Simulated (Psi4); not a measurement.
# ICl (iodine monochloride) at B3LYP/def2-TZVPD (core potential, sweep point 4)

Aim: the energy change on altering one bond length of ICl (iodine monochloride) at B3LYP/def2-TZVPD (core potential, sweep point 4), from 2 runs. 

The calculation is run with Psi4 1.11.

2 further runs of the same task are left out: 2 that didn't finish.

## Step 1: The system as given

ICl has 2 atoms, charge 0, and is taken as a singlet. SMILES: `ClI`. The shape is that of a PBE0-D4/def2-TZVP optimisation.

Bond lengths: Cl1–I2 2.312 Å.

## Step 2: The energy at B3LYP/def2-TZVPD (core potential, sweep point 4)

Input file job.in:

```
memory 1600 mb

molecule geom {
  Cl     0.000000     0.000000    -0.002580
  I      0.000000     0.000000     2.309100
  units angstrom
  symmetry c1
}

set basis def2-TZVPD
set reference rks
set puream true
set scf_type pk
set dft_radial_points 99
set dft_spherical_points 590

E, wfn = energy("b3lyp", return_wfn=True)
```

The run is started by

```bash
$ psi4 job.in job.out -n 1
```

job.out:

```text
[...]
    !!!  WARNING: ECP capability is in beta. Please check occupations closely.  !!!
[...]
  Running in c1 symmetry.
[...]
  Nuclear repulsion =   97.288688112000813
[...]
  Multiplicity = 1
[...]
  Nalpha       = 21
  Nbeta        = 21
[...]
    Number of basis functions: 105
[...]
   @RKS iter   1:  -757.32582453644500   -1.42289e+00   1.12224e-02 DIIS/ADIIS
[...]
   @RKS iter  10:  -758.02936736788922   -3.77237e-08   3.20266e-07 DIIS
[...]
    Orbital Energies [Eh]
    ---------------------
    Doubly Occupied:
       1A   -101.553338     2A     -9.484230     3A     -7.247152
       4A     -7.236457     5A     -7.236457     6A     -6.890690
       7A     -4.919799     8A     -4.900831     9A     -4.900831
      10A     -1.966891    11A     -1.960864    12A     -1.960864
      13A     -1.944807    14A     -1.944807    15A     -0.860430
      16A     -0.701554    17A     -0.426630    18A     -0.371218
      19A     -0.371218    20A     -0.278872    21A     -0.278871
[...]
  @RKS Final Energy:  -758.02936736788922
   => Energetics <=
    Nuclear Repulsion Energy =             97.2886881120008127
    One-Electron Energy =               -1346.8724409326653131
    Two-Electron Energy =                 532.3956748927524814
    DFT Exchange-Correlation Energy =     -40.8412894399770892
    Empirical Dispersion Energy =           0.0000000000000000
    VV10 Nonlocal Energy =                  0.0000000000000000
    Total Energy =                       -758.0293673678892219
[...]
 Multipole Moments:
 ------------------------------------------------------------------------------------
     Multipole            Electronic (a.u.)      Nuclear  (a.u.)        Total (a.u.)
 ------------------------------------------------------------------------------------
 L = 1.  Multiply by 2.5417464519 to convert [e a0] to [Debye]
 Dipole X            :         -0.0000216            0.0000000           -0.0000216
 Dipole Y            :         -0.0000243            0.0000000           -0.0000243
 Dipole Z            :         35.0702833          -34.6282319            0.4420514
 Magnitude           :                                                    0.4420514
[...]
```

Run time: 11 s. Hardware: 1 thread of Intel Xeon at 2.70GHz, shared host; peak memory 0.59 GiB.

## Step 3: The distorted shape

Input file job.in:

```
memory 1600 mb

molecule m {
  0 1
  Cl     0.000000     0.000000    -1.851900
  I      0.000000     0.000000     2.309100
  symmetry c1
}

set globals {
  basis                def2-TZVPD
  puream               true
  scf_type             pk
  dft_radial_points    99
  dft_spherical_points 590
}

energy("b3lyp")
```

The run is started by

```bash
$ psi4 -i job.in -o job.out -n 1
```

job.out:

```text
[...]
    !!!  WARNING: ECP capability is in beta. Please check occupations closely.  !!!
[...]
  Running in c1 symmetry.
[...]
  Nuclear repulsion =   54.049582921112730
[...]
  Multiplicity = 1
[...]
  Nalpha       = 21
  Nbeta        = 21
[...]
    Number of basis functions: 105
[...]
   @RKS iter   1:  -756.96906992636229   -1.51101e+00   1.08092e-02 DIIS/ADIIS
[...]
   @RKS iter  82:  -757.89473981075412   -7.19149e-08   9.27368e-07 DIIS
[...]
    Orbital Energies [Eh]
    ---------------------
    Doubly Occupied:
       1A   -101.537242     2A     -9.465832     3A     -7.229954
       4A     -7.217781     5A     -7.217763     6A     -6.904624
       7A     -4.934366     8A     -4.914355     9A     -4.914128
      10A     -1.980299    11A     -1.974699    12A     -1.974488
      13A     -1.957721    14A     -1.957719    15A     -0.789296
      16A     -0.726874    17A     -0.324479    18A     -0.318433
      19A     -0.315285    20A     -0.311115    21A     -0.303912
[...]
  @RKS Final Energy:  -757.89473981075412
   => Energetics <=
    Nuclear Repulsion Energy =             54.0495829211127301
    One-Electron Energy =               -1260.5186440501549896
    Two-Electron Energy =                 489.3186378737494806
    DFT Exchange-Correlation Energy =     -40.7443165554611539
    Empirical Dispersion Energy =           0.0000000000000000
    VV10 Nonlocal Energy =                  0.0000000000000000
    Total Energy =                       -757.8947398107540039
[...]
 Multipole Moments:
 ------------------------------------------------------------------------------------
     Multipole            Electronic (a.u.)      Nuclear  (a.u.)        Total (a.u.)
 ------------------------------------------------------------------------------------
 L = 1.  Multiply by 2.5417464519 to convert [e a0] to [Debye]
 Dipole X            :          0.0000126            0.0000000            0.0000126
 Dipole Y            :         -0.0000113            0.0000000           -0.0000113
 Dipole Z            :         63.4231983          -62.3304579            1.0927404
 Magnitude           :                                                    1.0927404
[...]
```

Wall time 37 s (1 thread of Intel Xeon at 2.70GHz, shared host); peak memory 0.58 GiB.

## Step 4: Summary of results

At B3LYP/def2-TZVPD (core potential, sweep point 4):

```
                                                          quantity          value
                                         first shape: total energy  -758.02937 Eh
                                        first shape: dipole moment         1.12 D
                                          first shape: HOMO energy       -7.59 eV
                                          first shape: LUMO energy       -3.72 eV
                                        first shape: HOMO–LUMO gap        3.87 eV
                                     distorted shape: total energy  -757.89474 Eh
                                    distorted shape: dipole moment         2.78 D
                                      distorted shape: HOMO energy       -8.27 eV
                                      distorted shape: LUMO energy       -7.83 eV
                                    distorted shape: HOMO–LUMO gap        0.44 eV
energy change with the Cl1–I2 bond stretched from 2.312 to 4.161 Å       3.663 eV
```

In words: One bond (distorted shape) is far stretched, which a spin-restricted single reference describes badly; a broken-symmetry solution may lie lower. With the Cl1–I2 bond stretched from 2.312 to 4.161 Å the energy rises by 3.66 eV (84 kcal/mol). The first shape isn't relaxed at this level, so the change isn't measured from a minimum. A restricted reference can't describe the breaking bond well at this length.
